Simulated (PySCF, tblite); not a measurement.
# C4H7N2Se radical: geometry, infrared bands and EPR parameters

Wanted: the infrared bands and EPR parameters of C4H7N2Se radical (`C/N=C/C[Se]C=[N]`), by calculation.

Computed with tblite 0.8.0 and PySCF 2.14.0, with density-fitted response routines of our own, on a single molecule in the gas phase. Atoms count from 0, in the outputs and in this text.

## (1) Starting geometry

14 atoms, charge 0, multiplicity 2; geometry from: force field or distance geometry start.

Bonds of the start (Å): C0–N1 1.43, N1–C2 1.29, C2–C3 1.49, C3–Se4 1.94, Se4–C5 1.92, C5–N6 1.29, C0–H7 1.13, C0–H8 1.11, C0–H9 1.11, C2–H10 1.06, C3–H11 1.12, C3–H12 1.09, C5–H13 1.09.

## (2) Geometry optimisation with GFN2-xTB

Job settings and geometry (Å):

```
{"job": {"kind": "relax", "xc": "GFN2-xTB", "basis": "xTB"}, "charge": 0, "multiplicity": 2}
C     -2.713900    -0.465000     0.455300
N     -1.685200     0.438100     0.043600
C     -0.438800     0.205500     0.301900
C      0.602500     1.167800    -0.143100
Se     2.352300     0.734700     0.580900
C      3.226100    -0.669800    -0.396800
N      3.471400    -0.586400    -1.659600
H     -3.704400     0.021200     0.226500
H     -2.671900    -1.376800    -0.173700
H     -2.717100    -0.713100     1.537100
H     -0.176400    -0.684200     0.824700
H      0.313500     2.150500     0.315300
H      0.593800     1.347300    -1.216900
H      3.547200    -1.570200     0.122800
```

Command:

```console
$ OMP_NUM_THREADS=1 python probes_run.py task.json out
```

One launch serves the whole session: the jobs run in the order shown.

**Question.** This job is followed by: GFN2-xTB harmonic vibrations, gas phase; UKS B3LYP, def2-TZVP-core on Se, pcH-1 on C H N, non-relativistic, mean-field spin-orbit, GIAO. What will the session give for the following? strongest single infrared mode (GFN2-xTB); zero-point energy (GFN2-xTB); g(iso) (B3LYP); ⟨S²⟩; largest a(iso); potential on the surface of density 0.002 e/bohr³, 1st and 99th percentile; property runs in this session.

The runs gave:

| quantity | value |
| --- | --- |
| strongest single infrared mode (GFN2-xTB) | 2895 cm⁻¹, 116 km/mol |
| zero-point energy (GFN2-xTB) | 63.1 kcal/mol |
| g(iso) (B3LYP) | 3.14429 |
| ⟨S²⟩ | 0.753 (exact 0.75) |
| largest a(iso) | 1H on H12, 67.3 MHz |
| potential on the surface of density 0.002 e/bohr³, 1st and 99th percentile | -1.51 V and 2.38 V |
| property runs in this session | 1, of which 0 failed and 1 gave unsound results |

What this shows: The optimisation took 133 steps and gained 1.335 eV; among the close pairs (by a distance rule), Se4–C5 changed most, from 1.921 to 3.305 Å. The frame itself reshapes: Se4···C5 goes from 1.92 to 3.31 Å. The lowest mode is slightly imaginary (8i cm⁻¹), a soft motion within the noise of the Hessian, so the minimum is not strictly shown. The strongest single mode, at 2895 cm⁻¹, moves mainly H8. GFN2-xTB is a fitted tight-binding method: band positions and strengths are rough. Its intensities can rank the bands wrongly. The structure rearranged or came apart on optimisation; the results belong to the end geometry, not to the formula as drawn. Most of the unpaired spin sits on Se4 (0.99 e). The isotropic g lies 1142.0 ppt above the free-electron value. These values are not to be trusted: the run shows nearly degenerate orbitals, where second-order g theory doesn't apply. The hyperfine terms hold no scalar relativity, which the heavier nuclei need. Their spin-orbit part is missing too, as the state is near-degenerate. These values are for one conformer; the search (at its own cheap level) found 2 more, at 0.80, 1.39 kcal/mol, and measured spectra average over such forms.

Wall time with 14 atoms in the input: PySCF, 3.2 min, on one thread of Arm Neoverse V1. The hosts were shared with other jobs.
